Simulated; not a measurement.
# ZnC3: a trial structure relaxed, part 3 of 3

Aim: relax ZnC3 from this start, ReO3 type (Pm-3m, No. 221), and see where it ends.

DFT PBE, scalar-relativistic, plane waves, PAW.

## 4. Relaxing cell and atoms (candidate A)

Input file input.yaml:

```yaml
crystal:
  lattice:
    - [3.9635357797, 0.0, 0.0]
    - [0.0, 3.9635357797, 0.0]
    - [0.0, 0.0, 3.9635357797]
  atoms:
    - { symbol: Zn, position: [0.0, 0.0, 0.0] }
    - { symbol: C, position: [0.5, 0.0, 0.0] }
    - { symbol: C, position: [0.0, 0.5, 0.0] }
    - { symbol: C, position: [0.0, 0.0, 0.5] }
basis:
  ecutwfc: 420
kpoints:
  mp_grid: { grid: [12, 12, 12] }
hamiltonian:
  xc: pbe
scf:
  occupations: { method: gaussian, width: 0.1 }
output:
  forces: true
  stress: true
  eigenvalues: true
relax:
  adjacent_minimum: "off"
  f_tol: 0.01
  max_steps: 80
  cell: { stress_tol: 0.05 }
```

On the command line:

```bash
> dft run input.yaml --threads 1 --pin off --max-ram 2560MiB --backend cpu --events-out ev --progress --plain --runs-dir out
```

The program printed (excerpt; [...] marks lines left out):

```text
Warning: RAYON_NUM_THREADS=1 ignored (pool sized by the plan → 1); use --threads N
[...]
Pseudopotentials: kind: paw
Pseudopotential: Zn, paw, valence charge 12, recommended cutoff 420 eV (normal), Zn.paw
Pseudopotential: C, paw, valence charge 4, recommended cutoff 420 eV (normal), C.paw
Functional definition: PBE
[...]
Crystal: 4 atoms, lattice volume = 62.266 Å³
[...]
  cell:  # Å, volume = 61.9327 Å³
    - [3.9564582271731514, 1.9259299443872356e-34, -2.8888949165808538e-34]
    - [1.9259299443872356e-34, 3.9564582271731514, 0.0]
    - [-3.209883240645393e-35, 0.0, 3.9564582271731514]
  atoms:
    - { symbol: Zn, position: [-1.2400881398365653e-35, -1.2653960610591866e-36, -1.2653960610890515e-37] }
    - { symbol: C, position: [0.5, -4.808505032031192e-36, 3.796188183193493e-37] }
    - { symbol: C, position: [9.363930851852289e-36, 0.5, -6.32698030528874e-37] }
    - { symbol: C, position: [1.0376247700696825e-35, 2.783871334324732e-36, 0.5] }
```

It took 22 s on 1 thread of Intel Xeon 6975P-C (Granite Rapids), shared host; peak memory 0.4 GiB.

Relaxation path:

| step | E - E(step 1) (eV/cell) | largest force component (eV/Å) | pressure (GPa) | volume (Å³) |
| --- | --- | --- | --- | --- |
| 1 | 0.0000 | 0.0000 | -0.40 | 62.27 |
| 2 | -0.0006 | 0.0000 | -0.22 | 62.11 |
| 3 | -0.0011 | 0.0000 | 0.00 | 61.93 |
| 4 | -0.0005 | 0.0000 | -0.01 | 61.93 |

Step 1 is the start. Step 4 repeats the geometry before it on a plane-wave basis chosen anew for that cell, so its energy need not be comparable with the rows above.

|  | before | after | change |
| --- | --- | --- | --- |
| a (Å) | 3.964 | 3.956 | -0.2 % |
| b (Å) | 3.964 | 3.956 | -0.2 % |
| c (Å) | 3.964 | 3.956 | -0.2 % |
| volume (Å³/atom) | 15.57 | 15.48 | -0.5 % |
| shortest distance (Å) | 1.982 | 1.978 | -0.2 % |
| space group (0.01 Å) | Pm-3m | Pm-3m | same |

Forces and stress were held to the start's 48 operations: a distortion of lower symmetry was not tested.

## 5. Ranking

This closing draws on all 3 parts.

Formation energies count from the elements, computed with the same settings in runs not shown here.

Rows marked E are candidates relaxed earlier by the same steps.

| candidate | start | space group at the end | atoms | volume (Å³/atom) | energy above the lowest (meV/atom) | gap on the mesh (eV) | formation energy (eV/atom) |
| --- | --- | --- | --- | --- | --- | --- | --- |
| E1 | Cu3Au (L1_2) type (Pm-3m, No. 221) | Pm-3m | 4 | 9.06 | 0.0 | 0.00 | +3.246 |
| A | ReO3 type (Pm-3m, No. 221) | Pm-3m | 4 | 15.48 | 679.4 | 0.00 | +3.926 |

E1 (Pm-3m) is lowest, 679 meV/atom under A. Other structures, not tried here, may lie lower. The lowest formation energy here, +3.25 eV/atom, is positive, so the elements lie lower than the structures tried; another structure of the compound can lie lower.
